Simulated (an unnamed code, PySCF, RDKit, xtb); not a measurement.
**Isomers of CH7N3OW, a sample narrowed down**

A sample of isomers of CH7N3OW is drawn. Aim: find which of them has the lowest free energy at 298.15 K, then its properties. The sample is small against all isomers, and the most stable one of this formula need not be in it. One structure proposed beforehand is put among the starts (marked given), to see whether the search confirms or beats it.

Plan: many cheap relaxations first (GFN2-xTB), then density-functional screening, relaxation at PBE0-D4/def2-SVP, vibrations (at GFN2-xTB) and a final energy. The numbers are computed, not measured.

1 further run of the same task is left out (set aside as unsound or not needed).

## (1) Drawing up candidates

Isomers were drawn by moving bonds and hydrogen atoms under normal valences; this is a sample, not all of them. O–O, O–halogen and N–halogen bonds and N–N–N chains are not drawn. That gives 1 candidate.

| label | SMILES | spin |
| --- | --- | --- |
| c843 | C[N]=[W]([NH2])([NH2])=[O] | singlet |

Candidates are built by distance geometry, with a force field where one applies, in up to four conformers (letters a to d). 6 more come from a given structure, shaken or with two atoms exchanged.

## (2) Cheap relaxation of all starts

All 10 starts are relaxed the same way. One of them, c292 (given structure shaken), in full:

File start.xyz:

```xyz
13
c292
C     -0.495632    -2.085692     1.470840
N     -0.394616    -0.532338     0.694346
N      0.310707     0.000193    -2.307456
N      1.748088     1.549904     0.202435
O     -2.589347     2.039788    -0.706576
W      0.022990     1.018887    -0.558813
H      0.006829    -2.892753     1.253176
H     -0.312980    -1.856969     2.206804
H     -1.886559    -1.675005     1.534463
H      0.733543    -0.525713    -1.949920
H      0.290765     0.280115    -3.069156
H      1.486112     3.088125    -0.449450
H      1.957213     2.050580     0.252898
```

On the command line:

```
$ xtb start.xyz --gfn 2 --opt
```

Standard output (excerpt; [...] marks lines left out):

```text
* xtb version 6.7.1
[...]
          :  # basis functions                  37          :
[...]
          :  # electrons                        38          :
[...]
          :  Hamiltonian                  GFN2-xTB          :
[...]
          :  net charge                          0          :
          :  unpaired electrons                  0          :
[...]
   *** convergence criteria satisfied after 62 iterations ***
[...]
   *** GEOMETRY OPTIMIZATION CONVERGED AFTER 38 ITERATIONS ***
[...]
   *** convergence criteria satisfied after 3 iterations ***
[...]
         ::                     SUMMARY                     ::
         :::::::::::::::::::::::::::::::::::::::::::::::::::::
         :: total energy             -20.997766096284 Eh    ::
         :: gradient norm              0.000991820787 Eh/a0 ::
         :: HOMO-LUMO gap              3.043273876043 eV    ::
         ::.................................................::
         :: SCC energy               -21.180616538402 Eh    ::
         :: -> isotropic ES            0.037554002116 Eh    ::
         :: -> anisotropic ES          0.010783690502 Eh    ::
         :: -> anisotropic XC          0.008512532539 Eh    ::
         :: -> dispersion             -0.008278765915 Eh    ::
         :: repulsion energy           0.182850442117 Eh    ::
         :: add. restraining           0.000000000000 Eh    ::
         :: total charge               0.000000000000 e     ::
         :::::::::::::::::::::::::::::::::::::::::::::::::::::
[...]
        19        2.0000           -0.3424605              -9.3188 (HOMO)
        20                         -0.2306223              -6.2756 (LUMO)
[...]
     #   Z          covCN         q      C6AA      α(0)
     1   6          3.694    -0.000    20.760     6.519
     2   7          1.792    -0.369    30.451     8.174
     3   7          2.595    -0.391    30.121     8.151
     4   7          2.595    -0.391    30.129     8.152
     5   8          0.830    -0.502    23.838     6.545
     6  74          3.484     0.775   427.614    45.608
     7   1          0.924     0.044     2.398     2.422
     8   1          0.924     0.046     2.376     2.411
     9   1          0.923     0.052     2.297     2.370
    10   1          0.860     0.183     1.195     1.712
    11   1          0.860     0.185     1.187     1.707
    12   1          0.860     0.185     1.188     1.707
    13   1          0.860     0.183     1.195     1.713
[...]
     #   Z sym  total        # sym  WBO       # sym  WBO       # sym  WBO
 ---------------------------------------------------------------------------
     1   6      3.990 --     2      1.036     7      0.960     8      0.958
                             9      0.944
     2   7      3.385 --     6      2.162     1      1.036
     3   7      3.205 --     6      1.220    10      0.899    11      0.890
     4   7      3.205 --     6      1.220    13      0.899    12      0.890
     5   8      2.383 --     6      2.156
     6  74      7.204 --     2      2.162     5      2.156     3      1.220
                             4      1.220
     7   1      0.998 --     1      0.960
     8   1      0.998 --     1      0.958
     9   1      0.997 --     1      0.944
    10   1      0.966 --     3      0.899
    11   1      0.966 --     3      0.890
[...]
molecular dipole:
                 x           y           z       tot (Debye)
 q only:        1.372      -0.392      -0.165
   full:        1.571       0.032      -0.575       4.253
molecular quadrupole (traceless):
[...]
          | TOTAL ENERGY              -20.997766096284 Eh   |
          | GRADIENT NORM               0.000991820787 Eh/α |
          | HOMO-LUMO GAP               3.043273876043 eV   |
           -------------------------------------------------
[...]
```

## (3) The minima found

10 of the 10 relaxations converged; the search merged 5 into others by its test of bonds and energy. 5 distinct structures remain:

| label | start | SMILES after | spin | energy (kcal/mol) | note |
| --- | --- | --- | --- | --- | --- |
| c843d | drawn | C[N]=[W]([NH2])([NH2])=[O] | singlet | 0.0 |  |
| c659 | altered | [CH3][W]([NH2])([O])[N][NH2] ‡ | singlet | 22.7 |  |
| c924 | altered | [CH3][N]1[N]23[NH2][WH2]12[O]3 ‡ | singlet | 23.2 |  |
| c114 | altered | [NH2][C][W]1([NH2])([NH2])[H][O]1 ‡ | triplet | 81.0 |  |
| c862 | altered | [CH3][N][W]([N])[NH2].[OH2] ‡ | singlet | 81.1 | loosely bound |

‡ marks the bonded skeleton alone, with all bonds drawn single: no Lewis structure was assigned that passes a check against the bond lengths.

GFN2-xTB has no spin polarisation, so it can't rank spin states and is rough for open shells.

## (4) Single points on the low minima

A choice of the minima (the low ones first, few conformers of a pattern, up to a cap) and the lowest that fell apart get a single point at r2SCAN-D4/def2-SVP on the tight-binding geometry. Some singlets are also tried as triplets at the same geometry (label ending in t). The first, c843d:

File input.yaml:

```yaml
crystal:
  periodic: [false, false, false]
  atoms:
    - {symbol: C, position_ang: [-0.855878, -0.301486, -1.775772]}
    - {symbol: N, position_ang: [-0.130280, 0.789897, -1.214861]}
    - {symbol: "N", position_ang: [-0.172346, 3.695796, -0.278828]}
    - {symbol: N, position_ang: [2.412416, 1.718127, 0.194685]}
    - {symbol: O, position_ang: [1.635273, 2.790586, -2.502303]}
    - {symbol: W, position_ang: [0.936967, 2.222458, -1.068037]}
    - {symbol: H, position_ang: [-0.661078, -0.395586, -2.854781]}
    - {symbol: H, position_ang: [-0.575188, -1.246648, -1.292572]}
    - {symbol: H, position_ang: [-1.936138, -0.166112, -1.632831]}
    - {symbol: H, position_ang: [0.051206, 4.679762, -0.469544]}
    - {symbol: H, position_ang: [-1.111240, 3.676054, 0.128494]}
    - {symbol: H, position_ang: [3.337036, 2.158953, 0.128293]}
    - {symbol: H, position_ang: [2.516647, 0.895587, 0.794501]}
basis:
  gaussian:
    orbitals: def2-SVP
output:
  orbitals: {seedname: orbitals}
hamiltonian:
  xc: r2scan
  dispersion: d4
scf:
  lower_state_search: "off"
```

On the command line:

```
$ dft run input.yaml --threads 2 --pin off --max-ram 6090MiB --events-out events.jsonl --progress --plain --runs-dir runs
```

Standard output (excerpt; [...] marks lines left out):

```text
Warning: RAYON_NUM_THREADS=2 ignored (pool sized by the plan → 2); use --threads N
Functional definition: r2SCAN
  name "r2SCAN"
[...]
1530 factors; their error is unknown
[...]
mean field -9488.63555800 eV, -348.7009251284 hartree, gradient 2.4e-6 eV, S^2 0.000000; 0 other end points of the search recorded, 0 dependent functions left out
reference -9488.63558199 eV, -348.7009260098 hartree; 28, 28 occupied and 109, 109 virtual orbitals, 1530 factors
Total energy: -9488.71242557 eV, -348.7037499594 hartree
Checks for a lower state left out: stability, starts, cluster_reference, orbital_swaps, neighbouring_geometries, increment
```

It took 3.9 s on 2 threads of Arm Neoverse V1, shared host; peak memory 0.17 GiB.

Relative energies in kcal/mol, each column from its lowest structure that stays in one piece:

| label | SMILES | spin | GFN2-xTB | r2SCAN-D4/def2-SVP |
| --- | --- | --- | --- | --- |
| c843d | C[N]=[W]([NH2])([NH2])=[O] | singlet | 0.0 | 0.0 |
| c659 | [CH3][W]([NH2])([O])[N][NH2] ‡ | singlet | 22.7 | 34.9 |
| c843dt | C[N]=[W]([NH2])([NH2])=[O] | triplet | – | 92.2 |
| c659t | [CH3][W]([NH2])([O])[N][NH2] ‡ | triplet | – | 109.3 |
| c114 | [NH2][C][W]1([NH2])([NH2])[H][O]1 ‡ | triplet | 81.0 | 110.6 |
| c924t | [CH3][N]1[N]23[NH2][WH2]12[O]3 ‡ | triplet | – | 231.2 |
| c924 | [CH3][N]1[N]23[NH2][WH2]12[O]3 ‡ | singlet | 23.2 | 237.5 |

‡ marks the bonded skeleton alone, with all bonds drawn single: no Lewis structure was assigned that passes a check against the bond lengths.

## (5) Refinement at PBE0-D4/def2-SVP

3 candidates are relaxed at PBE0-D4/def2-SVP (chosen among the lowest in one piece, with other spins of them). The first, c843d:

File input.yaml:

```yaml
basis:
  gaussian:
    orbitals: def2-SVP
crystal:
  periodic: [false, false, false]
  atoms:
    - symbol: C
      position_ang: [-0.855878, -0.301486, -1.775772]
    - symbol: "N"
      position_ang: [-0.130280, 0.789897, -1.214861]
    - symbol: "N"
      position_ang: [-0.172346, 3.695796, -0.278828]
    - symbol: N
      position_ang: [2.412416, 1.718127, 0.194685]
    - symbol: O
      position_ang: [1.635273, 2.790586, -2.502303]
    - symbol: W
      position_ang: [0.936967, 2.222458, -1.068037]
    - symbol: H
      position_ang: [-0.661078, -0.395586, -2.854781]
    - symbol: H
      position_ang: [-0.575188, -1.246648, -1.292572]
    - symbol: H
      position_ang: [-1.936138, -0.166112, -1.632831]
    - symbol: H
      position_ang: [0.051206, 4.679762, -0.469544]
    - symbol: H
      position_ang: [-1.111240, 3.676054, 0.128494]
    - symbol: H
      position_ang: [3.337036, 2.158953, 0.128293]
    - symbol: H
      position_ang: [2.516647, 0.895587, 0.794501]
total_charge: 0
hamiltonian:
  xc: {name: PBE0}
  dispersion: d4
scf:
  lower_state_search: off
relax:
  f_tol: 0.006
```

On the command line:

```
$ dft run input.yaml --threads 2 --pin off --max-ram 6090MiB --events-out events.jsonl --progress --plain --runs-dir runs
```

Standard output (excerpt; [...] marks lines left out):

```text
Warning: RAYON_NUM_THREADS=2 ignored (pool sized by the plan → 2); use --threads N
[...]
Functional definition: PBE0
  name "PBE0"
[...]
1521 factors; integrals over basis functions are off by at most 4.4e-4 eV
[...]
mean field -9482.50222561 eV, -348.4755293204 hartree, gradient 4.1e-6 eV, S^2 0.000000; 0 other end points of the search recorded, 0 dependent functions left out
[...]
reference -9482.50227865 eV, -348.4755312697 hartree; 28, 28 occupied and 109, 109 virtual orbitals, 1521 factors
relax step   1: F+E_penalty+E_count = -9482.75884025 eV  Δ(F+E_penalty+E_count) = +0.000e0 eV  max|allowed force component| = 2.610e0 eV/Å  Δτ_max = 0.0000 Å  (19 SCF iters, accepted)
[...]
relax step   7: F+E_penalty+E_count = -9482.93868735 eV  Δ(F+E_penalty+E_count) = -2.558e-4 eV  max|allowed force component| = 8.409e-3 eV/Å  Δτ_max = 0.0049 Å  (25 SCF iters, accepted)
[...]
Atom 4 at     1.572348     2.679314    -2.569397 Å, force     0.000319    -0.000419    -0.001441 eV/Å
Atom 5 at     0.931411     2.214235    -1.042867 Å, force     0.001194     0.000744     0.002539 eV/Å
Atom 6 at    -0.613822    -0.283118    -2.842630 Å, force    -0.000758     0.000044     0.000485 eV/Å
Atom 7 at    -0.532435    -1.216026    -1.320709 Å, force     0.000292     0.000109    -0.000680 eV/Å
Atom 8 at    -1.907726    -0.133990    -1.619740 Å, force     0.000222    -0.000470     0.000289 eV/Å
Atom 9 at     0.054099     4.653206    -0.473409 Å, force     0.000620     0.000864    -0.000312 eV/Å
Atom 10 at    -1.051943     3.565300     0.149140 Å, force    -0.000767     0.000946     0.000485 eV/Å
Atom 11 at     3.308488     2.163273     0.135792 Å, force     0.000830     0.000730    -0.000250 eV/Å
Atom 12 at     2.397365     0.925233     0.792710 Å, force     0.001030    -0.000610     0.000775 eV/Å
Dipole moment:    -0.157495    -0.057897     0.599428 e Å
Checks for a lower state left out: stability, starts, cluster_reference, orbital_swaps, neighbouring_geometries, increment
```

Run time: 37 s. Hardware: 2 threads of Arm Neoverse V1, shared host; peak memory 0.34 GiB.

Energy change by step (eV): 0.0000, -0.1581, -0.1735, -0.1765, -0.1794, -0.1796, -0.1798, -0.1799.

After the run. Bond lengths: C1–N2 1.419 Å, N2–W6 1.757 Å, N3–W6 1.958 Å, N4–W6 1.958 Å, O5–W6 1.720 Å, C1–H7 1.105 Å, C1–H8 1.104 Å, C1–H9 1.104 Å, N3–H10 1.016 Å, N3–H11 1.014 Å, N4–H12 1.016 Å, N4–H13 1.014 Å. Some angles: C1–N2–W6 154.7°, N2–W6–N3 105.6°, N2–W6–N4 105.6°, N2–W6–O5 114.0°, N3–W6–N4 113.1°, N3–W6–O5 109.3°, N4–W6–O5 109.3°, N2–C1–H7 112.7°, N2–C1–H8 110.5°, N2–C1–H9 110.5°.

## (6) Ranking at PBE0-D4/def2-SVP

| label | spin | r2SCAN-D4/def2-SVP (kcal/mol) | PBE0-D4/def2-SVP, relaxed (kcal/mol) | time |
| --- | --- | --- | --- | --- |
| c843d | singlet | 0.0 | 0.0 | 37 s |
| c659 | singlet | 34.9 | 34.2 | 52 s |
| c843dt | triplet | 92.2 | 59.5 | 5.7 min |

c843d: Bond lengths: C1–N2 1.419 Å, N2–W6 1.757 Å, N3–W6 1.958 Å, N4–W6 1.958 Å, O5–W6 1.720 Å, C1–H7 1.105 Å, C1–H8 1.104 Å, C1–H9 1.104 Å, N3–H10 1.016 Å, N3–H11 1.014 Å, N4–H12 1.016 Å, N4–H13 1.014 Å. Some angles: C1–N2–W6 154.7°, N2–W6–N3 105.6°, N2–W6–N4 105.6°, N2–W6–O5 114.0°, N3–W6–N4 113.1°, N3–W6–O5 109.3°, N4–W6–O5 109.3°, N2–C1–H7 112.7°, N2–C1–H8 110.5°, N2–C1–H9 110.5°.

c659: Bond lengths: N2–N4 1.326 Å, C1–W6 2.129 Å, N2–W6 1.772 Å, N3–W6 1.958 Å, O5–W6 1.716 Å, N4–H7 1.017 Å, C1–H8 1.101 Å, N4–H9 1.020 Å, N3–H10 1.016 Å, N3–H11 1.018 Å, C1–H12 1.104 Å, C1–H13 1.102 Å. Some angles: N4–N2–W6 155.5°, C1–W6–N2 100.0°, C1–W6–N3 109.2°, C1–W6–O5 106.1°, N2–W6–N3 110.0°, N2–W6–O5 112.6°, N3–W6–O5 117.3°, N2–N4–H7 113.7°, N2–N4–H9 115.2°, W6–C1–H8 110.8°.

c843dt: Bond lengths: C1–N2 1.393 Å, N2–W6 1.916 Å, N3–W6 1.961 Å, N4–W6 1.961 Å, O5–W6 1.720 Å, C1–H7 1.111 Å, C1–H8 1.107 Å, C1–H9 1.107 Å, N3–H10 1.020 Å, N3–H11 1.017 Å, N4–H12 1.017 Å, N4–H13 1.020 Å. Some angles: C1–N2–W6 171.8°, N2–W6–N3 114.4°, N2–W6–N4 114.4°, N2–W6–O5 111.4°, N3–W6–N4 87.3°, N3–W6–O5 113.7°, N4–W6–O5 113.7°, N2–C1–H7 107.7°, N2–C1–H8 113.3°, N2–C1–H9 113.2°.

## (7) Harmonic analysis of the finalists

The lowest few go on as finalists. In this search the thermal terms come from GFN2-xTB at its own nearest minimum. The first, c843d:

File start.xyz:

```xyz
13
c843d
C     -0.817554    -0.242859    -1.757745
N     -0.127638     0.814018    -1.109520
N     -0.165833     3.671413    -0.332453
N      2.400636     1.707390     0.147273
O      1.572348     2.679314    -2.569397
W      0.931411     2.214235    -1.042867
H     -0.613822    -0.283118    -2.842630
H     -0.532435    -1.216026    -1.320709
H     -1.907726    -0.133990    -1.619740
H      0.054099     4.653206    -0.473409
H     -1.051943     3.565300     0.149140
H      3.308488     2.163273     0.135792
H      2.397365     0.925233     0.792710
```

On the command line:

```
$ xtb start.xyz --gfn 2 --ohess tight
```

Standard output (excerpt; [...] marks lines left out):

```text
* xtb version 6.7.1
[...]
          :  # basis functions                  37          :
[...]
          :  # electrons                        38          :
[...]
          :  Hamiltonian                  GFN2-xTB          :
[...]
          :  net charge                          0          :
          :  unpaired electrons                  0          :
[...]
   *** convergence criteria satisfied after 24 iterations ***
[...]
   *** GEOMETRY OPTIMIZATION CONVERGED AFTER 10 ITERATIONS ***
[...]
   *** convergence criteria satisfied after 4 iterations ***
[...]
         ::                     SUMMARY                     ::
         :::::::::::::::::::::::::::::::::::::::::::::::::::::
         :: total energy             -20.997769893141 Eh    ::
         :: gradient norm              0.000269646736 Eh/a0 ::
         :: HOMO-LUMO gap              3.040069382673 eV    ::
         ::.................................................::
         :: SCC energy               -21.180541440228 Eh    ::
         :: -> isotropic ES            0.037514972935 Eh    ::
         :: -> anisotropic ES          0.010771381362 Eh    ::
         :: -> anisotropic XC          0.008513216755 Eh    ::
         :: -> dispersion             -0.008278872069 Eh    ::
         :: repulsion energy           0.182771547087 Eh    ::
         :: add. restraining           0.000000000000 Eh    ::
         :: total charge               0.000000000000 e     ::
         :::::::::::::::::::::::::::::::::::::::::::::::::::::
[...]
        19        2.0000           -0.3424076              -9.3174 (HOMO)
        20                         -0.2306868              -6.2773 (LUMO)
[...]
molecular dipole:
                 x           y           z       tot (Debye)
 q only:       -0.351      -0.119       1.388
   full:       -0.034       0.355       1.632       4.246
molecular quadrupole (traceless):
[...]
          | TOTAL ENERGY              -20.997769893184 Eh   |
          | TOTAL ENTHALPY            -20.898217107635 Eh   |
          | TOTAL FREE ENERGY         -20.945682749085 Eh   |
          | GRADIENT NORM               0.000269675766 Eh/α |
[...]
```

## (8) Thermal terms of the finalists

As xtb prints them, at 298.15 K, with its own treatment of low modes:

| label | SMILES | spin | lowest mode (cm⁻¹) | zero-point (kcal/mol) | G − E (kcal/mol) |
| --- | --- | --- | --- | --- | --- |
| c843d | C[N]=[W]([NH2])([NH2])=[O] | singlet | 34 | 55.3 | 32.7 |
| c659 | [CH3][W]([NH2])([O])[N][NH2] ‡ | singlet | 67 | 55.3 | 32.7 |
| c843dt | C[N]=[W]([NH2])([NH2])=[O] | triplet | 41 | 54.5 | 31.4 |

‡ marks the bonded skeleton alone, with all bonds drawn single: no Lewis structure was assigned that passes a check against the bond lengths.

## (9) The final energy

Each finalist gets a single point at CCSD(T)/def2-SVP + MP2/def2-TZVPP - MP2/def2-SVP.

c843d, CCSD(T)/def2-SVP:

File input.yaml:

```yaml
basis:
  gaussian:
    orbitals: def2-SVP
crystal:
  periodic: [false, false, false]
  atoms:
    - {symbol: C, position_ang: [-0.817554, -0.242859, -1.757745]}
    - {symbol: "N", position_ang: [-0.127638, 0.814018, -1.109520]}
    - {symbol: "N", position_ang: [-0.165833, 3.671413, -0.332453]}
    - {symbol: "N", position_ang: [2.400636, 1.707390, 0.147273]}
    - {symbol: O, position_ang: [1.572348, 2.679314, -2.569397]}
    - {symbol: W, position_ang: [0.931411, 2.214235, -1.042867]}
    - {symbol: H, position_ang: [-0.613822, -0.283118, -2.842630]}
    - {symbol: H, position_ang: [-0.532435, -1.216026, -1.320709]}
    - {symbol: H, position_ang: [-1.907726, -0.133990, -1.619740]}
    - {symbol: H, position_ang: [0.054099, 4.653206, -0.473409]}
    - {symbol: H, position_ang: [-1.051943, 3.565300, 0.149140]}
    - {symbol: H, position_ang: [3.308488, 2.163273, 0.135792]}
    - {symbol: H, position_ang: [2.397365, 0.925233, 0.792710]}
total_charge: 0
correlation:
  method: ccsd_t
  frozen_orbitals: {C: 1, H: 0, "N": 1, W: 0, O: 1}
```

On the command line:

```
$ dft run input.yaml --threads 2 --pin off --max-ram 6090MiB --events-out events.jsonl --progress --plain --runs-dir runs
```

Standard output (excerpt; [...] marks lines left out):

```text
Warning: RAYON_NUM_THREADS=2 ignored (pool sized by the plan → 2); use --threads N
Functional definition: HF
  name "HF"
[...]
1381 factors; integrals over basis functions are off by at most 1.5e-3 eV
[...]
mean field -9425.85629024 eV, -346.3938295913 hartree, gradient 2.7e-6 eV, S^2 0.000000; 0 other end points of the search recorded, 0 dependent functions left out
5 core orbitals not correlated: weight in the atoms' cores, before any rotation towards them, 1.000 or more for the frozen orbitals, at most 0.000 for the correlated occupied ones
reference -9425.85629024 eV, -346.3938295913 hartree; 23, 23 occupied and 109, 109 virtual orbitals, 1381 factors
second order -33.85662771 eV of doubles, -0.00000000 eV of singles
cycle   1  -31.26576349 eV  change     2.6e0 eV  update   2.7e-1
[...]
cycle  12  -33.20756959 eV  change    4.8e-5 eV  update   1.6e-5
perturbative correction -1.52960787 eV, -0.0562120525 hartree
Total energy: -9460.59346770 eV, -347.6703973175 hartree
```

It took 76 s on 2 threads of Arm Neoverse V1, shared host; peak memory 1.3 GiB.

(Continued in part 2 of 2.)
